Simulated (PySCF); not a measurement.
# CH₈BrNSi₂: core binding energies at several levels of theory, part 3 of 3

PySCF 2.14.0. Atoms count from 0. Earlier steps stand in the parts before.

### Step 9. Core holes by ΔSCF: SCAN, X2C

What the job is given:

```
{"job": {"kind": "xps", "basis": "def2-TZVP"}, "charge": 0, "multiplicity": 1}
Si    -1.829958     0.423878     0.459112
N     -0.865186    -0.651125    -0.504302
C      0.543019    -0.929844    -0.317055
Si     1.630696     0.602341    -0.095083
Br     3.736409    -0.143776    -0.083308
H     -3.195135     0.422979    -0.141785
H     -1.939936     0.063246     1.912319
H     -1.229929     1.793473     0.397689
H     -1.367119    -1.419890    -0.936344
H      0.957300    -1.420127    -1.216319
H      0.765929    -1.618272     0.525911
H      1.405599     1.295955     1.203970
H      1.472904     1.557940    -1.225925
```

Method: delta-SCF UKS SCAN, def2-TZVP on the ionised atom, pcseg-1 elsewhere, spin-free X2C.

What it wrote:

```text
ground state, core basis on atom 0 (Si), 150 functions
  cycle   1  E = -3276.38273010  |g| = 4.63e-01
  cycle   2  E = -3276.30408100  |g| = 7.20e-01
  cycle   3  E = -3276.43341781  |g| = 9.49e-02
  cycle   4  E = -3276.43572669  |g| = 2.87e-02
  cycle   5  E = -3276.43595977  |g| = 8.77e-03
  cycle   6  E = -3276.43598537  |g| = 1.45e-03
  cycle   7  E = -3276.43598283  |g| = 4.84e-04
  E(ground) = -3276.60754941 Eh
hole in Si 1s of atom 0
  cycle   1  E = -3207.48175589  |g| = 2.95e+00
  cycle   2  E = -3202.14319711  |g| = 2.63e+00
  cycle   3  E = -3186.94582310  |g| = 3.74e+00
  cycle   4  E = -3207.98741853  |g| = 7.60e-01
  cycle   5  E = -3208.27930013  |g| = 4.99e-01
  cycle   6  E = -3208.38834798  |g| = 1.84e-01
  cycle   7  E = -3208.40732074  |g| = 8.91e-02
  cycle   8  E = -3208.41205729  |g| = 2.43e-02
  cycle   9  E = -3208.41245292  |g| = 6.17e-03
  cycle  10  E = -3208.41247701  |g| = 2.01e-03
  cycle  11  E = -3208.41247734  |g| = 6.87e-04
  cycle  12  E = -3208.41247971  |g| = 1.62e-04
  E(ion) = -3208.59186474 Eh   <S^2> = 0.7520   hole on atom = 1.000   binding energy = 1850.801 eV
hole in Si 2p of atom 0
  cycle   1  E = -3272.15720349  |g| = 1.18e+00
  cycle   2  E = -3269.65665288  |g| = 1.87e+00
  cycle   3  E = -3272.22044186  |g| = 5.67e-01
  cycle   4  E = -3272.45984932  |g| = 1.31e-01
  cycle   5  E = -3272.45615655  |g| = 1.63e-01
  cycle   6  E = -3272.46974971  |g| = 2.73e-02
  cycle   7  E = -3272.47010543  |g| = 8.86e-03
  cycle   8  E = -3272.47016079  |g| = 2.33e-03
  cycle   9  E = -3272.47016399  |g| = 7.00e-04
  cycle  10  E = -3272.47016347  |g| = 3.02e-04
  E(ion) = -3272.65387815 Eh   <S^2> = 0.7515   hole on atom = 1.003   binding energy = 107.585 eV
  2p3/2 = 107.362 eV   2p1/2 = 107.973 eV
ground state, core basis on atom 1 (N), 148 functions
  cycle   1  E = -3276.42029372  |g| = 2.17e-02
  cycle   2  E = -3276.42030039  |g| = 1.97e-02
  cycle   3  E = -3276.42038986  |g| = 6.83e-03
  cycle   4  E = -3276.42039632  |g| = 2.03e-03
  cycle   5  E = -3276.42039880  |g| = 5.82e-04
  cycle   6  E = -3276.42039917  |g| = 1.41e-04
  E(ground) = -3276.63146121 Eh
hole in N 1s of atom 1
  cycle   1  E = -3260.83647870  |g| = 1.81e+00
  cycle   2  E = -3256.90931057  |g| = 2.79e+00
  cycle   3  E = -3261.17030265  |g| = 6.96e-01
  cycle   4  E = -3261.47356585  |g| = 3.16e-01
  cycle   5  E = -3261.51717175  |g| = 1.47e-01
  cycle   6  E = -3261.52848417  |g| = 2.61e-02
  cycle   7  E = -3261.52891545  |g| = 5.82e-03
  cycle   8  E = -3261.52893725  |g| = 1.86e-03
  cycle   9  E = -3261.52893669  |g| = 9.48e-04
  cycle  10  E = -3261.52893550  |g| = 3.71e-04
  E(ion) = -3261.73824315 Eh   <S^2> = 0.7644   hole on atom = 1.000   binding energy = 405.265 eV
ground state, core basis on atom 2 (C), 148 functions
  cycle   1  E = -3276.40856184  |g| = 1.37e-02
  cycle   2  E = -3276.40856047  |g| = 1.19e-02
  cycle   3  E = -3276.40859118  |g| = 3.65e-03
  cycle   4  E = -3276.40860094  |g| = 1.01e-03
  cycle   5  E = -3276.40859226  |g| = 3.50e-04
  E(ground) = -3276.62125348 Eh
hole in C 1s of atom 2
  cycle   1  E = -3265.12701106  |g| = 1.47e+00
  cycle   2  E = -3264.08456508  |g| = 1.90e+00
  cycle   3  E = -3265.59814581  |g| = 4.15e-01
  cycle   4  E = -3265.67135979  |g| = 1.61e-01
  cycle   5  E = -3265.68559635  |g| = 6.63e-02
  cycle   6  E = -3265.68802494  |g| = 1.27e-02
  cycle   7  E = -3265.68810194  |g| = 6.19e-03
  cycle   8  E = -3265.68812753  |g| = 3.06e-03
  cycle   9  E = -3265.68813745  |g| = 8.43e-04
  cycle  10  E = -3265.68814002  |g| = 2.41e-04
  E(ion) = -3265.89855881 Eh   <S^2> = 0.7699   hole on atom = 1.000   binding energy = 291.779 eV
ground state, core basis on atom 3 (Si), 150 functions
  cycle   1  E = -3276.43433469  |g| = 4.48e-02
  cycle   2  E = -3276.43415777  |g| = 4.37e-02
  cycle   3  E = -3276.43458506  |g| = 1.07e-02
  cycle   4  E = -3276.43461756  |g| = 9.42e-04
  cycle   5  E = -3276.43462104  |g| = 4.15e-04
  E(ground) = -3276.60807603 Eh
hole in Si 1s of atom 3
  cycle   1  E = -3207.45532338  |g| = 2.95e+00
  cycle   2  E = -3206.04496360  |g| = 2.18e+00
  cycle   3  E = -3207.28953504  |g| = 1.31e+00
  cycle   4  E = -3208.36163386  |g| = 2.33e-01
  cycle   5  E = -3208.38450788  |g| = 1.77e-01
  cycle   6  E = -3208.39865059  |g| = 4.25e-02
  cycle   7  E = -3208.39969257  |g| = 1.57e-02
  cycle   8  E = -3208.39984639  |g| = 4.04e-03
  cycle   9  E = -3208.39985830  |g| = 1.63e-03
  cycle  10  E = -3208.39985622  |g| = 4.94e-04
  E(ion) = -3208.57931078 Eh   <S^2> = 0.7525   hole on atom = 1.000   binding energy = 1851.157 eV
hole in Si 2p of atom 3
  cycle   1  E = -3272.13024149  |g| = 1.19e+00
  cycle   2  E = -3270.62568652  |g| = 1.61e+00
  cycle   3  E = -3272.16046768  |g| = 7.25e-01
  cycle   4  E = -3272.43549474  |g| = 1.64e-01
  cycle   5  E = -3272.44918965  |g| = 1.14e-01
  cycle   6  E = -3272.45502942  |g| = 3.26e-02
  cycle   7  E = -3272.45580161  |g| = 7.18e-03
  cycle   8  E = -3272.45583325  |g| = 1.71e-03
  cycle   9  E = -3272.45583416  |g| = 8.75e-04
  cycle  10  E = -3272.45583572  |g| = 1.95e-04
  E(ion) = -3272.64022459 Eh   <S^2> = 0.7519   hole on atom = 1.003   binding energy = 107.971 eV
  2p3/2 = 107.694 eV   2p1/2 = 108.311 eV
```

Wall time 38 s (1 thread of Arm Neoverse V1, shared host); peak memory 0.51 GiB.

The holes in one table. −ε is the ground-state orbital energy:

| hole | stands for | environment | ΔSCF (eV; 2p as the shell's mean) | −ε (eV) | ⟨S²⟩ |
| --- | --- | --- | --- | --- | --- |
| Si1s on Si0 | Si0 | silicon bonded to N, 3 H | 1850.80 | 1794.6 | 0.752 |
| Si2p on Si0 | Si0 | silicon bonded to N, 3 H | 107.57 | 96.5 | 0.752 |
| N1s on N1 | N1 | nitrogen bonded to C, Si, H | 405.27 | 385.9 | 0.764 |
| C1s on C2 | C2 | sp3 CH2 bonded to N and Si | 291.78 | 274.6 | 0.770 |
| Si1s on Si3 | Si3 | silicon bonded to C, Br, 2 H | 1851.16 | 1795.2 | 0.753 |
| Si2p on Si3 | Si3 | silicon bonded to C, Br, 2 H | 107.90 | 97.1 | 0.752 |

With the spin-orbit splitting: Si0 2p3/2 107.36, 2p1/2 107.97 eV; Si3 2p3/2 107.69, 2p1/2 108.31 eV. The table gives each 2p level as the mean over the whole 2p shell (two parts 2p3/2, one part 2p1/2), which differs a little from the single hole in the log.

### Step 10. X-ray photoelectron lines: SCAN, non-relativistic

Settings changed since step 9:

```diff
@@ -1,2 +1,2 @@
-{"job": {"kind": "xps", "basis": "def2-TZVP"}, "charge": 0, "multiplicity": 1}
+{"job": {"kind": "xps", "x2c": false}, "charge": 0, "multiplicity": 1}
 Si    -1.829958     0.423878     0.459112
```

Level: delta-SCF UKS SCAN, pcX-2 on the ionised atom, pcseg-1 elsewhere, non-relativistic.

What it wrote:

```text
ground state, core basis on atom 0 (Si), 173 functions
  cycle   1  E = -3250.45486346  |g| = 5.32e-01
  cycle   2  E = -3250.37604744  |g| = 7.16e-01
  cycle   3  E = -3250.49901762  |g| = 1.43e-01
  cycle   4  E = -3250.50377690  |g| = 4.42e-02
  cycle   5  E = -3250.50429586  |g| = 1.24e-02
  cycle   6  E = -3250.50434179  |g| = 1.33e-03
  cycle   7  E = -3250.50433963  |g| = 7.35e-04
  cycle   8  E = -3250.50434013  |g| = 2.69e-04
  E(ground) = -3250.67479442 Eh
hole in Si 1s of atom 0
  cycle   1  E = -3181.73782189  |g| = 4.32e+00
  cycle   2  E = -3176.50092771  |g| = 2.98e+00
  cycle   3  E = -3142.89995873  |g| = 5.77e+00
  cycle   4  E = -3179.37092834  |g| = 1.52e+00
  cycle   5  E = -3182.39066678  |g| = 7.99e-01
  cycle   6  E = -3182.68041792  |g| = 4.54e-01
  cycle   7  E = -3182.77852854  |g| = 8.61e-02
  cycle   8  E = -3182.78204705  |g| = 4.40e-02
  cycle   9  E = -3182.78323550  |g| = 1.16e-02
  cycle  10  E = -3182.78332544  |g| = 3.06e-03
  cycle  11  E = -3182.78333080  |g| = 1.29e-03
  cycle  12  E = -3182.78333272  |g| = 4.60e-04
  E(ion) = -3182.96053045 Eh   <S^2> = 0.7522   hole on atom = 1.000   binding energy = 1842.599 eV
hole in Si 2p of atom 0
  cycle   1  E = -3246.22944746  |g| = 1.22e+00
  cycle   2  E = -3244.32554218  |g| = 1.62e+00
  cycle   3  E = -3246.26161708  |g| = 6.10e-01
  cycle   4  E = -3246.53050748  |g| = 1.48e-01
  cycle   5  E = -3246.53199850  |g| = 1.76e-01
  cycle   6  E = -3246.54726469  |g| = 2.38e-02
  cycle   7  E = -3246.54752170  |g| = 8.66e-03
  cycle   8  E = -3246.54757467  |g| = 2.61e-03
  cycle   9  E = -3246.54757799  |g| = 7.34e-04
  cycle  10  E = -3246.54757807  |g| = 2.54e-04
  E(ion) = -3246.72911815 Eh   <S^2> = 0.7518   hole on atom = 1.002   binding energy = 107.367 eV
  2p3/2 = 107.143 eV   2p1/2 = 107.760 eV
ground state, core basis on atom 1 (N), 162 functions
  cycle   1  E = -3250.47845883  |g| = 5.08e-02
  cycle   2  E = -3250.47839936  |g| = 3.13e-02
  cycle   3  E = -3250.47849001  |g| = 2.41e-02
  cycle   4  E = -3250.47860524  |g| = 4.48e-03
  cycle   5  E = -3250.47861370  |g| = 7.95e-04
  cycle   6  E = -3250.47861260  |g| = 1.79e-04
  E(ground) = -3250.68762536 Eh
hole in N 1s of atom 1
  cycle   1  E = -3234.90155552  |g| = 1.86e+00
  cycle   2  E = -3230.92952576  |g| = 2.98e+00
  cycle   3  E = -3235.29346303  |g| = 6.62e-01
  cycle   4  E = -3235.55048368  |g| = 3.38e-01
  cycle   5  E = -3235.60432119  |g| = 1.39e-01
  cycle   6  E = -3235.61455165  |g| = 2.73e-02
  cycle   7  E = -3235.61501747  |g| = 6.15e-03
  cycle   8  E = -3235.61504351  |g| = 2.06e-03
  cycle   9  E = -3235.61504468  |g| = 1.04e-03
  cycle  10  E = -3235.61504581  |g| = 3.94e-04
  E(ion) = -3235.82250571 Eh   <S^2> = 0.7656   hole on atom = 1.000   binding energy = 404.501 eV
ground state, core basis on atom 2 (C), 162 functions
  cycle   1  E = -3250.46559126  |g| = 3.86e-02
  cycle   2  E = -3250.46559969  |g| = 1.05e-02
  cycle   3  E = -3250.46559151  |g| = 1.19e-02
  cycle   4  E = -3250.46562172  |g| = 1.30e-03
  cycle   5  E = -3250.46562567  |g| = 3.93e-04
  E(ground) = -3250.67628270 Eh
hole in C 1s of atom 2
  cycle   1  E = -3239.18633514  |g| = 1.51e+00
  cycle   2  E = -3238.07748224  |g| = 2.07e+00
  cycle   3  E = -3239.69786404  |g| = 3.63e-01
  cycle   4  E = -3239.74546283  |g| = 1.70e-01
  cycle   5  E = -3239.76105160  |g| = 6.62e-02
  cycle   6  E = -3239.76334358  |g| = 1.24e-02
  cycle   7  E = -3239.76340791  |g| = 8.06e-03
  cycle   8  E = -3239.76344586  |g| = 2.96e-03
  cycle   9  E = -3239.76345437  |g| = 1.24e-03
  cycle  10  E = -3239.76345885  |g| = 2.33e-04
  E(ion) = -3239.97216577 Eh   <S^2> = 0.7714   hole on atom = 1.000   binding energy = 291.274 eV
ground state, core basis on atom 3 (Si), 173 functions
  cycle   1  E = -3250.50094683  |g| = 2.76e-02
  cycle   2  E = -3250.50090143  |g| = 2.25e-02
  cycle   3  E = -3250.50102392  |g| = 8.93e-03
  cycle   4  E = -3250.50104709  |g| = 1.42e-03
  cycle   5  E = -3250.50104208  |g| = 3.15e-04
  E(ground) = -3250.67332983 Eh
hole in Si 1s of atom 3
  cycle   1  E = -3181.70771763  |g| = 4.32e+00
  cycle   2  E = -3180.31238895  |g| = 2.54e+00
  cycle   3  E = -3179.45062293  |g| = 1.87e+00
  cycle   4  E = -3182.55356133  |g| = 5.70e-01
  cycle   5  E = -3182.64263801  |g| = 4.61e-01
  cycle   6  E = -3182.76186847  |g| = 9.05e-02
  cycle   7  E = -3182.76676309  |g| = 3.19e-02
  cycle   8  E = -3182.76740229  |g| = 1.55e-02
  cycle   9  E = -3182.76750229  |g| = 5.37e-03
  cycle  10  E = -3182.76751739  |g| = 1.42e-03
  cycle  11  E = -3182.76752075  |g| = 3.43e-04
  E(ion) = -3182.94500208 Eh   <S^2> = 0.7528   hole on atom = 1.000   binding energy = 1842.982 eV
hole in Si 2p of atom 3
  cycle   1  E = -3246.19847789  |g| = 1.23e+00
  cycle   2  E = -3244.69202090  |g| = 1.67e+00
  cycle   3  E = -3246.23702129  |g| = 7.29e-01
  cycle   4  E = -3246.51069280  |g| = 1.61e-01
  cycle   5  E = -3246.52294044  |g| = 1.14e-01
  cycle   6  E = -3246.52882263  |g| = 3.10e-02
  cycle   7  E = -3246.52948410  |g| = 8.53e-03
  cycle   8  E = -3246.52953008  |g| = 1.91e-03
  cycle   9  E = -3246.52952946  |g| = 9.35e-04
  cycle  10  E = -3246.52953183  |g| = 2.47e-04
  E(ion) = -3246.71192249 Eh   <S^2> = 0.7520   hole on atom = 1.002   binding energy = 107.795 eV
  2p3/2 = 107.515 eV   2p1/2 = 108.137 eV
```

Run time: 40 s. Hardware: 1 thread of Arm Neoverse V1, shared host; peak memory 0.61 GiB.

Binding energies by hole, beside the orbital energy of the ground state; the difference holds orbital relaxation and, for a density functional, its self-interaction error:

| hole | stands for | environment | ΔSCF (eV; 2p as the shell's mean) | −ε (eV) | ⟨S²⟩ |
| --- | --- | --- | --- | --- | --- |
| Si1s on Si0 | Si0 | silicon bonded to N, 3 H | 1842.60 | 1789.4 | 0.752 |
| Si2p on Si0 | Si0 | silicon bonded to N, 3 H | 107.35 | 96.4 | 0.752 |
| N1s on N1 | N1 | nitrogen bonded to C, Si, H | 404.50 | 385.8 | 0.766 |
| C1s on C2 | C2 | sp3 CH2 bonded to N and Si | 291.27 | 274.6 | 0.771 |
| Si1s on Si3 | Si3 | silicon bonded to C, Br, 2 H | 1842.98 | 1790.2 | 0.753 |
| Si2p on Si3 | Si3 | silicon bonded to C, Br, 2 H | 107.72 | 97.1 | 0.752 |

With the spin-orbit splitting: Si0 2p3/2 107.14, 2p1/2 107.76 eV; Si3 2p3/2 107.51, 2p1/2 108.14 eV. The table gives each 2p level as the mean over the whole 2p shell (two parts 2p3/2, one part 2p1/2), which differs a little from the single hole in the log.

### Step 11. Results

The summary covers parts 1 to 3.

| quantity | value |
| --- | --- |
| point group | C1 |
| rotational constants (main isotopes) | 7.80, 0.59, 0.56 GHz |
| Si1s binding energies, SCAN/pcX-2 | Si3 1847.33, Si0 1846.95 eV |
| Si2p binding energies, SCAN/pcX-2 | Si3 107.68, Si0 107.31 eV |
| N1s binding energies, SCAN/pcX-2 | N1 404.71 eV |
| C1s binding energies, SCAN/pcX-2 | C2 291.38 eV |
| Si1s binding energies, B3LYP/pcX-2 | Si3 1845.94, Si0 1845.64 eV |
| Si2p binding energies, B3LYP/pcX-2 | Si3 107.62, Si0 107.30 eV |
| N1s binding energies, B3LYP/pcX-2 | N1 404.58 eV |
| C1s binding energies, B3LYP/pcX-2 | C2 291.36 eV |
| Si1s binding energies, PBE0/pcX-2 | Si3 1845.14, Si0 1844.77 eV |
| Si2p binding energies, PBE0/pcX-2 | Si3 107.32, Si0 106.95 eV |
| N1s binding energies, PBE0/pcX-2 | N1 404.18 eV |
| C1s binding energies, PBE0/pcX-2 | C2 290.87 eV |
| Si1s binding energies, PBE/pcX-2 | Si3 1843.90, Si0 1843.58 eV |
| Si2p binding energies, PBE/pcX-2 | Si3 106.91, Si0 106.60 eV |
| N1s binding energies, PBE/pcX-2 | N1 403.85 eV |
| C1s binding energies, PBE/pcX-2 | C2 290.46 eV |
| Si1s binding energies, HF/pcX-2 | Si3 1848.37, Si0 1847.97 eV |
| Si2p binding energies, HF/pcX-2 | Si3 107.27, Si0 106.86 eV |
| N1s binding energies, HF/pcX-2 | N1 404.23 eV |
| C1s binding energies, HF/pcX-2 | C2 291.21 eV |
| Si1s binding energies, SCAN/pcX-1 | Si3 1847.40, Si0 1847.06 eV |
| Si2p binding energies, SCAN/pcX-1 | Si3 107.84, Si0 107.51 eV |
| N1s binding energies, SCAN/pcX-1 | N1 404.72 eV |
| C1s binding energies, SCAN/pcX-1 | C2 291.38 eV |
| Si1s binding energies, SCAN/def2-TZVP | Si3 1851.16, Si0 1850.80 eV |
| Si2p binding energies, SCAN/def2-TZVP | Si3 107.90, Si0 107.57 eV |
| N1s binding energies, SCAN/def2-TZVP | N1 405.27 eV |
| C1s binding energies, SCAN/def2-TZVP | C2 291.78 eV |
| Si1s binding energies, SCAN/pcX-2, non-relativistic | Si3 1842.98, Si0 1842.60 eV |
| Si2p binding energies, SCAN/pcX-2, non-relativistic | Si3 107.72, Si0 107.35 eV |
| N1s binding energies, SCAN/pcX-2, non-relativistic | N1 404.50 eV |
| C1s binding energies, SCAN/pcX-2, non-relativistic | C2 291.27 eV |

Single values in the summary come from the first sound run of each kind (SCAN/pcX-2), which need not be the best level. The start of the PBE0/def2-SVP relaxation was shaken at random by about 0.01 Å, so part of the energy gained, and of the first lengths quoted, undoes that. At SCAN/pcX-2: Si3 (silicon bonded to C, Br, 2 H) binds its Si2p electron 0.37 eV more tightly than Si0 (silicon bonded to N, 3 H). At B3LYP/pcX-2: Si3 (silicon bonded to C, Br, 2 H) binds its Si1s electron 0.30 eV more tightly than Si0 (silicon bonded to N, 3 H). At PBE/pcX-2: Si3 (silicon bonded to C, Br, 2 H) binds its Si2p electron 0.31 eV more tightly than Si0 (silicon bonded to N, 3 H). At SCAN/def2-TZVP: The Si1s levels kept as sound span 0.36 eV, from Si0 (silicon bonded to N, 3 H) up to Si3 (silicon bonded to C, Br, 2 H). At SCAN/pcX-2, non-relativistic: Si3 (silicon bonded to C, Br, 2 H) binds its Si1s electron 0.38 eV more tightly than Si0 (silicon bonded to N, 3 H).
